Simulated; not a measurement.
# BeTlAg: what a guessed cell relaxes into, part 2 of 2

Where does this trial cell of BeTlAg go when cell and atoms are let free?

DFT PBE, scalar-relativistic, plane waves, PAW.

## Step 5: Full relaxation

The end of the coarse run is made exact in the group found at a tolerance of 0.06 Å and reduced to its primitive cell.

Contents of input.yaml:

```yaml
crystal:
  lattice:
    - [3.1816034302, 0.0, 0.0]
    - [-1.5908017151, 2.7553493953, 0.0]
    - [0.0, 0.0, 6.4701534454]
  atoms:
    - { symbol: Be, position: [0.6666666667, 0.3333333333, 0.664795263] }
    - { symbol: Tl, position: [0.0, 0.0, 0.0008359028] }
    - { symbol: Ag, position: [0.3333333333, 0.6666666667, 0.4184434243] }
basis:
  ecutwfc: 420
kpoints:
  mp_grid: { grid: [18, 18, 8] }
hamiltonian:
  xc: pbe
scf:
  occupations: { method: gaussian, width: 0.1 }
output:
  forces: true
  stress: true
  eigenvalues: true
relax:
  adjacent_minimum: "off"
  f_tol: 0.01
  max_steps: 80
  cell: { stress_tol: 0.05 }
```

The run is started by

```bash
$ dft run input.yaml --threads 1 --pin off --max-ram 2560MiB --backend cpu --events-out ev --progress --plain --runs-dir out
```

Standard output:

```text
Warning: RAYON_NUM_THREADS=1 ignored (pool sized by the plan → 1); use --threads N
Engine: dft, aarch64-unknown-linux-gnu
Pseudopotentials: kind: paw
Pseudopotential: Be, paw, valence charge 2, recommended cutoff 420 eV (normal), Be.paw
Pseudopotential: Tl, paw, valence charge 13, recommended cutoff 420 eV (normal), Tl.paw
Pseudopotential: Ag, paw, valence charge 19, recommended cutoff 420 eV (normal), Ag.paw
Functional definition: PBE
  parameter kappa = 0.804
  parameter beta = 0.06672455060314922
  exchange = pbe_x(kappa = kappa, mu = beta*pi^2/3)
  correlation = pbe_c(beta = beta)
Crystal: 3 atoms, lattice volume = 56.720 Å³
Basis set: ecut = 420 eV, 1125 PW (Γ), exchange–correlation on 48×48×90 points (8 copies of the dense FFT grid, shifted against one another)
Bands: 21, of which v1, the nominal top of the filled ones, is band 17 counted from 1 (16 counted from 0)
Symmetry: 6 space group operations
Space group: P3m1 (ITA 156), of the structure as read, at distance tolerance 3.8e-5 Å
k-points: 266 of 2592 (time reversal used)
Non-local potential: Be, projectors of the file, l = 0: 2, l = 1: 2, l = 2: 1
Non-local potential: Tl, projectors of the file, l = 0: 2, l = 1: 2, l = 2: 2, l = 3: 1
Non-local potential: Ag, projectors of the file, l = 0: 3, l = 1: 2, l = 2: 2, l = 3: 1
PAW form: soft (Blöchl's): semilocal exchange-correlation on the pseudo side does not see the compensation charge
PAW one-centre angular grid: Be, 110 points (default); XC on 64 Gauss nodes
PAW one-centre angular grid: Tl, 590 points (default); XC on 64 Gauss nodes
PAW one-centre angular grid: Ag, 590 points (default); XC on 64 Gauss nodes
Initial density: superposition of atomic densities (neutral atoms: chi_scale 0, normalization atom), corrected by the library's trained network
Initial wavefunctions: pseudopotential atomic-orbital guess
Functional: x = pbe(κ = 0.804, μ = 0.2195149727645171), c = pbe(β = 0.06672455060314922)
SCF iter   1: F=—  HF=-19126.082500 eV  |F-HF|=—  |Δ(HF+E_count)|=         —  Δρ=1.93e-3  dr2=3.09e-3  ethr=1.77e-3  ⟨swp⟩=5.3  Hψ=25907  notcnv=0
preconditioner: auto → Kerker (q_TF=auto, 2.505 Å⁻¹)  [metal: Δε(μ)=0.017 eV  Ē_g=10.760 eV  σ=0.100 eV  W_gap=0.09  n_scr=22 (ndim 8)  ℏωp=25.1 eV  f_vac=0.000  D(μ)=1.23/eV (n_scr^D=4)]
SCF iter   2: F=—  HF=-19126.082527 eV  |F-HF|=—  |Δ(HF+E_count)|=   2.71e-5  Δρ=1.14e-3  dr2=1.84e-3  ethr=9.09e-6  ⟨swp⟩=2.6  Hψ=10986  notcnv=0
SCF iter   3: F=—  HF=-19126.082255 eV  |F-HF|=—  |Δ(HF+E_count)|=   2.71e-4  Δρ=2.81e-4  dr2=1.23e-4  ethr=5.41e-6  ⟨swp⟩=2.2  Hψ=7013  notcnv=0
SCF iter   4: F=—  HF=-19126.082219 eV  |F-HF|=—  |Δ(HF+E_count)|=   3.66e-5  Δρ=1.24e-4  dr2=2.65e-5  ethr=3.62e-7  ⟨swp⟩=1.4  Hψ=5733  notcnv=0
SCF iter   5: F=—  HF=-19126.082214 eV  |F-HF|=—  |Δ(HF+E_count)|=   4.40e-6  Δρ=3.91e-5  dr2=1.64e-6  ethr=7.79e-8  ⟨swp⟩=2.5  Hψ=8141  notcnv=0
SCF iter   6: F=—  HF=-19126.082214 eV  |F-HF|=—  |Δ(HF+E_count)|=   2.18e-7  Δρ=1.49e-5  dr2=1.61e-7  ethr=4.82e-9  ⟨swp⟩=2.5  Hψ=8870  notcnv=0
SCF iter   7: F=-19126.082214 eV  HF=-19126.082214 eV  |F-HF|=5.14e-8  |Δ(HF+E_count)|=   2.60e-8  Δρ=7.09e-6  dr2=6.04e-8  ethr=2.94e-10  ⟨swp⟩=4.3  Hψ=18522  notcnv=0
SCF 1 converged in 7 iterations: F = -19126.082214 eV  dr2 = 6.04e-8
relax step   1: F+E_penalty+E_count = -19126.08221401 eV  Δ(F+E_penalty+E_count) = +0.000e0 eV  max|allowed force component| = 7.856e-2 eV/Å  Δτ_max = 0.0000 Å  P = +0.027 GPa  Ω = 56.720 Å³  (7 SCF iters, dr2 threshold 1.00e-7 eV, accepted)
Crystal: 3 atoms, lattice volume = 56.730 Å³
Basis set: ecut = 420 eV, 1113 PW (Γ), exchange–correlation on 48×48×90 points (8 copies of the dense FFT grid, shifted against one another)
Initial density: handed on by an earlier stage of this run
Initial wavefunctions: those handed on with the density
iter 1 solved again at ethr=6.89e-6 eV; its pass at ethr=3.10e-3 eV (dr2=2.34e-3 eV) is discarded
SCF iter   1: F=—  HF=-19126.087189 eV  |F-HF|=—  |Δ(HF+E_count)|=         —  Δρ=1.85e-3  dr2=2.52e-3  ethr=6.89e-6  ⟨swp⟩=1.4  Hψ=30893  notcnv=0
preconditioner: auto → Kerker (q_TF=auto, 2.505 Å⁻¹)  [metal: Δε(μ)=0.016 eV  Ē_g=10.776 eV  σ=0.100 eV  W_gap=0.09  n_scr=22 (ndim 8)  ℏωp=25.1 eV  f_vac=0.000  D(μ)=1.21/eV (n_scr^D=2)]
SCF iter   2: F=—  HF=-19126.086813 eV  |F-HF|=—  |Δ(HF+E_count)|=   3.77e-4  Δρ=1.03e-3  dr2=9.77e-4  ethr=6.89e-6  ⟨swp⟩=1.0  Hψ=5586  notcnv=0
SCF iter   3: F=—  HF=-19126.086631 eV  |F-HF|=—  |Δ(HF+E_count)|=   1.82e-4  Δρ=1.77e-4  dr2=9.06e-5  ethr=2.87e-6  ⟨swp⟩=2.7  Hψ=8598  notcnv=0
SCF iter   4: F=—  HF=-19126.086585 eV  |F-HF|=—  |Δ(HF+E_count)|=   4.52e-5  Δρ=1.29e-4  dr2=1.11e-5  ethr=2.66e-7  ⟨swp⟩=2.0  Hψ=6431  notcnv=0
SCF iter   5: F=—  HF=-19126.086583 eV  |F-HF|=—  |Δ(HF+E_count)|=   2.62e-6  Δρ=4.23e-5  dr2=2.14e-6  ethr=3.28e-8  ⟨swp⟩=2.0  Hψ=9605  notcnv=0
SCF iter   6: F=-19126.086582 eV  HF=-19126.086582 eV  |F-HF|=7.90e-8  |Δ(HF+E_count)|=   2.94e-7  Δρ=9.51e-6  dr2=1.30e-7  ethr=8.82e-10  ⟨swp⟩=3.0  Hψ=20460  notcnv=0
SCF 2 converged in 6 iterations: F = -19126.086582 eV  dr2 = 1.30e-7
relax step   2: F+E_penalty+E_count = -19126.08658238 eV  Δ(F+E_penalty+E_count) = -4.368e-3 eV  max|allowed force component| = 8.269e-2 eV/Å  Δτ_max = 0.0341 Å  P = -0.078 GPa  Ω = 56.730 Å³  energy of the carried Pulay correction = -3.097e-6 eV  (6 SCF iters, dr2 threshold 3.00e-7 eV, accepted)
Crystal: 3 atoms, lattice volume = 56.896 Å³
iter 1 solved again at ethr=1.87e-6 eV; its pass at ethr=3.10e-3 eV (dr2=6.35e-4 eV) is discarded
SCF iter   1: F=—  HF=-19126.088628 eV  |F-HF|=—  |Δ(HF+E_count)|=         —  Δρ=9.02e-4  dr2=6.49e-4  ethr=1.87e-6  ⟨swp⟩=2.0  Hψ=33392  notcnv=0
preconditioner: auto → Kerker (q_TF=auto, 2.504 Å⁻¹)  [metal: Δε(μ)=0.004 eV  Ē_g=10.740 eV  σ=0.100 eV  W_gap=0.02  n_scr=22 (ndim 8)  ℏωp=25.1 eV  f_vac=0.000  D(μ)=1.17/eV (n_scr^D=2)]
SCF iter   2: F=—  HF=-19126.088520 eV  |F-HF|=—  |Δ(HF+E_count)|=   1.08e-4  Δρ=5.23e-4  dr2=2.79e-4  ethr=1.87e-6  ⟨swp⟩=1.0  Hψ=5592  notcnv=0
SCF iter   3: F=—  HF=-19126.088442 eV  |F-HF|=—  |Δ(HF+E_count)|=   7.81e-5  Δρ=9.83e-5  dr2=1.69e-5  ethr=8.20e-7  ⟨swp⟩=2.8  Hψ=9081  notcnv=0
SCF iter   4: F=—  HF=-19126.088438 eV  |F-HF|=—  |Δ(HF+E_count)|=   3.56e-6  Δρ=4.62e-5  dr2=1.74e-6  ethr=4.96e-8  ⟨swp⟩=2.2  Hψ=7675  notcnv=0
SCF iter   5: F=-19126.088438 eV  HF=-19126.088438 eV  |F-HF|=1.93e-7  |Δ(HF+E_count)|=   2.18e-7  Δρ=1.99e-5  dr2=2.97e-7  ethr=8.82e-10  ⟨swp⟩=5.1  Hψ=22470  notcnv=0
SCF 3 converged in 5 iterations: F = -19126.088438 eV  dr2 = 2.97e-7
relax step   3: F+E_penalty+E_count = -19126.08843795 eV  Δ(F+E_penalty+E_count) = -1.856e-3 eV  max|allowed force component| = 2.356e-2 eV/Å  Δτ_max = 0.0140 Å  P = -0.179 GPa  Ω = 56.896 Å³  energy of the carried Pulay correction = -5.557e-5 eV  (5 SCF iters, dr2 threshold 3.00e-7 eV, accepted)
Crystal: 3 atoms, lattice volume = 56.627 Å³
iter 1 solved again at ethr=3.19e-6 eV; its pass at ethr=3.10e-3 eV (dr2=1.08e-3 eV) is discarded
SCF iter   1: F=—  HF=-19126.088769 eV  |F-HF|=—  |Δ(HF+E_count)|=         —  Δρ=1.12e-3  dr2=1.23e-3  ethr=3.19e-6  ⟨swp⟩=2.0  Hψ=29596  notcnv=0
preconditioner: auto → Kerker (q_TF=auto, 2.506 Å⁻¹)  [metal: Δε(μ)=0.012 eV  Ē_g=10.761 eV  σ=0.100 eV  W_gap=0.07  n_scr=22 (ndim 8)  ℏωp=25.2 eV  f_vac=0.000  D(μ)=1.13/eV (n_scr^D=2)]
SCF iter   2: F=—  HF=-19126.088533 eV  |F-HF|=—  |Δ(HF+E_count)|=   2.36e-4  Δρ=4.78e-4  dr2=2.25e-4  ethr=3.19e-6  ⟨swp⟩=2.0  Hψ=7229  notcnv=0
SCF iter   3: F=—  HF=-19126.088481 eV  |F-HF|=—  |Δ(HF+E_count)|=   5.19e-5  Δρ=2.05e-4  dr2=6.29e-5  ethr=6.61e-7  ⟨swp⟩=1.3  Hψ=5678  notcnv=0
SCF iter   4: F=—  HF=-19126.088467 eV  |F-HF|=—  |Δ(HF+E_count)|=   1.42e-5  Δρ=5.84e-5  dr2=3.96e-6  ethr=1.85e-7  ⟨swp⟩=1.9  Hψ=6254  notcnv=0
SCF iter   5: F=—  HF=-19126.088466 eV  |F-HF|=—  |Δ(HF+E_count)|=   9.01e-7  Δρ=3.08e-5  dr2=4.86e-7  ethr=1.16e-8  ⟨swp⟩=2.0  Hψ=7538  notcnv=0
SCF iter   6: F=-19126.088466 eV  HF=-19126.088466 eV  |F-HF|=1.29e-8  |Δ(HF+E_count)|=   7.30e-8  Δρ=5.36e-6  dr2=2.31e-8  ethr=8.82e-10  ⟨swp⟩=4.9  Hψ=21577  notcnv=0
SCF 4 converged in 6 iterations: F = -19126.088466 eV  dr2 = 2.31e-8
relax step   4: F+E_penalty+E_count = -19126.08846559 eV  Δ(F+E_penalty+E_count) = -2.764e-5 eV  max|allowed force component| = 5.435e-2 eV/Å  Δτ_max = 0.0082 Å  P = +0.243 GPa  Ω = 56.627 Å³  energy of the carried Pulay correction = +2.955e-5 eV  (6 SCF iters, dr2 threshold 3.00e-7 eV, rejected (line search))
Crystal: 3 atoms, lattice volume = 56.795 Å³
iter 1 solved again at ethr=1.14e-6 eV; its pass at ethr=3.10e-3 eV (dr2=3.87e-4 eV) is discarded
SCF iter   1: F=—  HF=-19126.088891 eV  |F-HF|=—  |Δ(HF+E_count)|=         —  Δρ=7.59e-4  dr2=4.40e-4  ethr=1.14e-6  ⟨swp⟩=2.0  Hψ=29576  notcnv=0
preconditioner: auto → Kerker (q_TF=auto, 2.505 Å⁻¹)  [metal: Δε(μ)=0.004 eV  Ē_g=10.764 eV  σ=0.100 eV  W_gap=0.02  n_scr=22 (ndim 8)  ℏωp=25.1 eV  f_vac=0.000  D(μ)=1.15/eV (n_scr^D=2)]
SCF iter   2: F=—  HF=-19126.088798 eV  |F-HF|=—  |Δ(HF+E_count)|=   9.26e-5  Δρ=3.13e-4  dr2=6.67e-5  ethr=1.14e-6  ⟨swp⟩=2.0  Hψ=7284  notcnv=0
SCF iter   3: F=—  HF=-19126.088774 eV  |F-HF|=—  |Δ(HF+E_count)|=   2.38e-5  Δρ=1.43e-4  dr2=1.96e-5  ethr=1.96e-7  ⟨swp⟩=1.1  Hψ=5653  notcnv=0
SCF iter   4: F=—  HF=-19126.088763 eV  |F-HF|=—  |Δ(HF+E_count)|=   1.10e-5  Δρ=3.47e-5  dr2=1.52e-6  ethr=5.75e-8  ⟨swp⟩=2.0  Hψ=6731  notcnv=0
SCF iter   5: F=—  HF=-19126.088764 eV  |F-HF|=—  |Δ(HF+E_count)|=   7.61e-7  Δρ=1.54e-5  dr2=1.05e-7  ethr=4.47e-9  ⟨swp⟩=2.0  Hψ=7515  notcnv=0
SCF iter   6: F=—  HF=-19126.088764 eV  |F-HF|=—  |Δ(HF+E_count)|=   1.89e-8  Δρ=2.71e-6  dr2=7.12e-9  ethr=3.10e-10  ⟨swp⟩=2.0  Hψ=10032  notcnv=0
SCF iter   7: F=—  HF=-19126.088764 eV  |F-HF|=—  |Δ(HF+E_count)|=   1.03e-9  Δρ=5.44e-7  dr2=3.07e-10  ethr=2.09e-11  ⟨swp⟩=2.0  Hψ=7373  notcnv=0
SCF iter   8: F=-19126.088764 eV  HF=-19126.088764 eV  |F-HF|=3.64e-12  |Δ(HF+E_count)|=  5.46e-11  Δρ=1.91e-7  dr2=2.38e-11  ethr=1.00e-12  ⟨swp⟩=5.8  Hψ=24622  notcnv=0
SCF 5 converged in 8 iterations: F = -19126.088764 eV  dr2 = 2.38e-11
relax step   5: F+E_penalty+E_count = -19126.08876412 eV  Δ(F+E_penalty+E_count) = -3.262e-4 eV  max|allowed force component| = 6.643e-3 eV/Å  Δτ_max = 0.0038 Å  P = -0.045 GPa  Ω = 56.795 Å³  energy of the carried Pulay correction = -2.359e-5 eV  (8 SCF iters, accepted)
Crystal: 3 atoms, lattice volume = 56.770 Å³
iter 1 solved again at ethr=3.63e-7 eV; its pass at ethr=3.10e-3 eV (dr2=1.23e-4 eV) is discarded
SCF iter   1: F=—  HF=-19126.088882 eV  |F-HF|=—  |Δ(HF+E_count)|=         —  Δρ=2.35e-4  dr2=8.90e-5  ethr=3.63e-7  ⟨swp⟩=2.0  Hψ=28660  notcnv=0
preconditioner: auto → Kerker (q_TF=auto, 2.505 Å⁻¹)  [metal: Δε(μ)=0.003 eV  Ē_g=10.750 eV  σ=0.100 eV  W_gap=0.02  n_scr=22 (ndim 8)  ℏωp=25.1 eV  f_vac=0.000  D(μ)=1.12/eV (n_scr^D=2)]
SCF iter   2: F=—  HF=-19126.088865 eV  |F-HF|=—  |Δ(HF+E_count)|=   1.63e-5  Δρ=1.35e-4  dr2=3.27e-5  ethr=2.62e-7  ⟨swp⟩=1.0  Hψ=5602  notcnv=0
SCF iter   3: F=—  HF=-19126.088856 eV  |F-HF|=—  |Δ(HF+E_count)|=   9.72e-6  Δρ=7.45e-5  dr2=6.31e-6  ethr=9.62e-8  ⟨swp⟩=2.8  Hψ=9811  notcnv=0
SCF iter   4: F=—  HF=-19126.088854 eV  |F-HF|=—  |Δ(HF+E_count)|=   1.34e-6  Δρ=1.53e-5  dr2=2.83e-7  ethr=1.86e-8  ⟨swp⟩=2.1  Hψ=7607  notcnv=0
SCF iter   5: F=-19126.088854 eV  HF=-19126.088854 eV  |F-HF|=4.88e-9  |Δ(HF+E_count)|=   5.98e-8  Δρ=5.24e-6  dr2=1.90e-8  ethr=1.65e-10  ⟨swp⟩=4.1  Hψ=19247  notcnv=0
SCF 6 converged in 5 iterations: F = -19126.088854 eV  dr2 = 1.90e-8
relax step   6: F+E_penalty+E_count = -19126.08885424 eV  Δ(F+E_penalty+E_count) = -9.012e-5 eV  max|allowed force component| = 2.295e-4 eV/Å  Δτ_max = 0.0017 Å  P = -0.005 GPa  Ω = 56.770 Å³  energy of the carried Pulay correction = -1.577e-5 eV  (5 SCF iters, dr2 threshold 5.61e-8 eV, accepted)
Initial wavefunctions: pseudopotential atomic-orbital guess (no wavefunctions were taken with the density)
iter 1 solved again at ethr=6.03e-7 eV; its pass at ethr=3.10e-3 eV (dr2=2.05e-4 eV) is discarded
SCF iter   1: F=—  HF=-19126.088857 eV  |F-HF|=—  |Δ(HF+E_count)|=         —  Δρ=5.17e-5  dr2=2.27e-7  ethr=6.03e-7  ⟨swp⟩=3.0  Hψ=38351  notcnv=0
eigensolver tolerance schedule: the retry pair's looser diagonalisation over-reported the residual by 900.76 of it (diagonalisation noise at 0.21 of the residual, at the tolerance the schedule requests for it); recorded, not acted on — ethr = c·dr2/N_el stays at c = 1.0e-1
preconditioner: auto → Kerker (q_TF=auto, 2.505 Å⁻¹)  [metal: Δε(μ)=0.004 eV  Ē_g=10.754 eV  σ=0.100 eV  W_gap=0.02  n_scr=22 (ndim 8)  ℏωp=25.1 eV  f_vac=0.000  D(μ)=1.12/eV (n_scr^D=2)]
SCF iter   2: F=—  HF=-19126.088844 eV  |F-HF|=—  |Δ(HF+E_count)|=   1.24e-5  Δρ=2.71e-5  dr2=6.48e-8  ethr=6.69e-10  ⟨swp⟩=2.1  Hψ=9115  notcnv=0
SCF iter   3: F=—  HF=-19126.088845 eV  |F-HF|=—  |Δ(HF+E_count)|=   2.82e-7  Δρ=1.82e-6  dr2=2.01e-9  ethr=1.91e-10  ⟨swp⟩=2.2  Hψ=9917  notcnv=0
SCF iter   4: F=—  HF=-19126.088845 eV  |F-HF|=—  |Δ(HF+E_count)|=  2.87e-10  Δρ=8.56e-7  dr2=7.78e-10  ethr=5.91e-12  ⟨swp⟩=2.3  Hψ=8425  notcnv=0
SCF iter   5: F=—  HF=-19126.088845 eV  |F-HF|=—  |Δ(HF+E_count)|=  1.46e-11  Δρ=4.01e-7  dr2=1.56e-10  ethr=2.29e-12  ⟨swp⟩=2.1  Hψ=7633  notcnv=0
SCF iter   6: F=-19126.088845 eV  HF=-19126.088845 eV  |F-HF|=1.09e-11  |Δ(HF+E_count)|=  3.64e-12  Δρ=1.35e-7  dr2=1.65e-11  ethr=1.00e-12  ⟨swp⟩=4.2  Hψ=24856  notcnv=0
SCF 7 converged in 6 iterations: F = -19126.088845 eV  dr2 = 1.65e-11
relax step   7: F+E_penalty+E_count = -19126.08884469 eV  Δ(F+E_penalty+E_count) = +9.548e-6 eV  max|allowed force component| = 1.404e-4 eV/Å  Δτ_max = 0.0000 Å  P = -0.007 GPa  Ω = 56.770 Å³  stress off target by 1.72e-2 GPa  SCF on the basis re-selected at this cell (its energy is not comparable with the rows above)  (6 SCF iters)
basis re-selected at this cell: Δ(F+E_penalty+E_count) = +9.548e-6 eV, ΔP = -0.002 GPa vs the last step (what re-selecting the basis moved, of the pressure what is left beyond the Pulay correction that the steps carried, after the strain that the cell walked since its last selection, with what the two solves' SCF thresholds leave and, on support functions, any second-order correction that the steps lacked; it is no measure of the basis error at this ecutwfc). This SCF's stress stands 1.72e-2 GPa from its target on what of the cell is left free (relax.cell.stress_tol is 5.00e-2 GPa) and its largest allowed force component is 1.40e-4 eV/Å (relax.f_tol is 1.00e-2 eV/Å): within both
SCF converged after 6 iterations
Free energy (F): -19126.088845 eV
Harris-Foulkes:  -19126.088845 eV  (|F-HF|=1.09e-11)
Internal energy: -19126.083233 eV  (E = F + TS)
E sigma→0 (E₀):  -19126.086039 eV
Entropy (-TS):   -0.005612 eV (-1.871 meV/atom)
Fermi energy:    11.540573 eV
--- Per-component energies (eV) ---
  E_band       = -314.931720
  E_kinetic    = 878.046865
  E_local      = -4058.660459  (includes V_loc(G=0)·N_el)
  E_nonlocal   = 400.560668
  E_hartree    = 1773.497807
  E_xc         = -433.732449
  E_vxc        = -395.922548  (∫ρ·V_xc dr)
  E_paw        = -14125.734629  (= ΣΔE_a)
  E_vpaw       = -685.952263  (= ΣTr[D̂ρ^β])
  E_aug_tail   = 0.000345  (compensation charges beyond the density's cutoff)
  E_ewald      = -3560.061380
  E_smearing   = -0.005612  (= −TS)
  E_closure    = 0.000000  (closes the sum)
  Σ components = -19126.088845   (vs F -19126.088845, Δ=0.00e0)
--- Forces (eV/Å), atoms counted from 1 ---
  atom   1  Be    -0.00000000    -0.00000000     0.00013975
  atom   2  Tl     0.00000000     0.00000000    -0.00003566
  atom   3  Ag    -0.00000000     0.00000000    -0.00010618
  max |Σ_I F_I| component: 2.09e-6 eV/Å
--- Stress (GPa, compression-positive) ---
       -0.017157      -0.000000       0.000000
       -0.000000      -0.017157       0.000000
        0.000000       0.000000       0.012542
  P = ⅓ Tr σ = -0.0073 GPa (-0.073 kbar)
--- Band table (eV; the first three rows and the last of 266) ---
  k-point 0: bands = ["-80.8973", "-44.3960", "-44.3266", "-44.3266", "-0.4228", "-0.1553", "-0.1553", "0.3145", "0.3145", "1.6676", "5.4758", "6.6093", "6.6093", "6.8754", "7.1019", "7.1019", "7.7239", "17.3269", "18.5047", "18.5047", "20.3009"]
  k-point 1: bands = ["-80.8973", "-44.3960", "-44.3266", "-44.3266", "-0.4225", "-0.1554", "-0.1554", "0.3145", "0.3145", "1.7044", "5.3431", "6.5257", "6.6098", "6.6098", "7.1020", "7.1020", "8.3359", "16.6622", "18.4860", "18.4860", "20.8571"]
  k-point 2: bands = ["-80.8973", "-44.3960", "-44.3266", "-44.3266", "-0.4220", "-0.1555", "-0.1555", "0.3144", "0.3144", "1.8018", "4.9811", "6.2493", "6.6112", "6.6112", "7.1022", "7.1022", "9.3609", "15.3967", "18.4424", "18.4424", "21.7129"]
  k-point 265: bands = ["-80.8950", "-44.3920", "-44.3497", "-44.3492", "-0.0953", "-0.0716", "0.0611", "0.0668", "0.2290", "5.9607", "5.9928", "6.7065", "6.7110", "6.8866", "8.2763", "10.3813", "10.6703", "11.2974", "11.9702", "12.3953", "17.1669"]
--- Relaxed structure (6 steps of the walk, 5 accepted, 1 SCFs on fresh bases) ---
  F+E_penalty+E_count = -19126.08884469 eV   max|allowed force component| = 1.404e-4 eV/Å   (the final SCF, on the basis selected at the relaxed cell)
  cell:  # Å, volume = 56.7700 Å³
    - [3.221781943129498, -2.0413496560745038e-32, -4.609242534690629e-18]
    - [-1.610890971564749, 2.7901450082041372, 2.3046212673453096e-18]
    - [-9.373420390344336e-18, -1.9459300063329837e-32, 6.315328834448785]
  atoms:
    - { symbol: Be, position: [0.6666666666666665, 0.3333333333333333, 0.6637543211092005] }
    - { symbol: Tl, position: [5.865718769749545e-19, 4.10067377527586e-33, 0.003085854031060044] }
    - { symbol: Ag, position: [0.3333333333333333, 0.6666666666666666, 0.4172344149597395] }
```

Run time: 3.6 min. Hardware: 1 thread of Arm Neoverse V1, shared host; peak memory 0.61 GiB.

The steps of the relaxation:

```
step  energy from step 1 (eV/cell)  largest force component (eV/Å)  pressure (GPa)  volume (Å³)
   1                        0.0000                          0.0786            0.03        56.72
   2                       -0.0044                          0.0827           -0.08        56.73
   3                       -0.0062                          0.0236           -0.18        56.90
   4                       -0.0063                          0.0544            0.24        56.63
   5                       -0.0066                          0.0066           -0.04        56.79
   6                       -0.0066                          0.0002           -0.01        56.77
   7                       -0.0066                          0.0001           -0.01        56.77
```

Step 1 is the start. Step 7 repeats the geometry before it on a plane-wave basis chosen anew for that cell, so its energy need not be comparable with the rows above. Step 4 was tried and not accepted.

|  | before | after | change |
| --- | --- | --- | --- |
| a (Å) | 3.182 | 3.222 | +1.3 % |
| b (Å) | 3.182 | 3.222 | +1.3 % |
| c (Å) | 6.470 | 6.315 | -2.4 % |
| volume (Å³/atom) | 18.91 | 18.92 | +0.1 % |
| shortest distance (Å) | 2.432 | 2.426 | -0.3 % |
| space group (0.01 Å) | P3m1 | P3m1 | same |

The run keeps the 6 symmetry operations of the start, so it could not have lowered the symmetry.

## Step 6: Results

The summary covers parts 1 to 2. Changes of volume or cell count from the first structure of part 1.

| quantity | value |
| --- | --- |
| symmetry at the end (tolerance 0.05 Å) | space group P3m1 (No. 156) |
| conventional cell | a = 3.222 Å, b = 3.222 Å, c = 6.315 Å, α = 90.00°, β = 90.00°, γ = 120.00° |
| volume | 18.92 Å³/atom |
| energy over the elements | +0.46 eV/atom |
| gap on the mesh | none (metal) |

What this shows: The space group P3m1 (No. 156) is kept, and the volume per atom grows by 3.9 % from the first guess. With a positive formation energy it can't be a ground state. No finished test with a distortion of lower symmetry is shown, so the end may be a saddle point. The runs treat Tl without spin-orbit coupling.
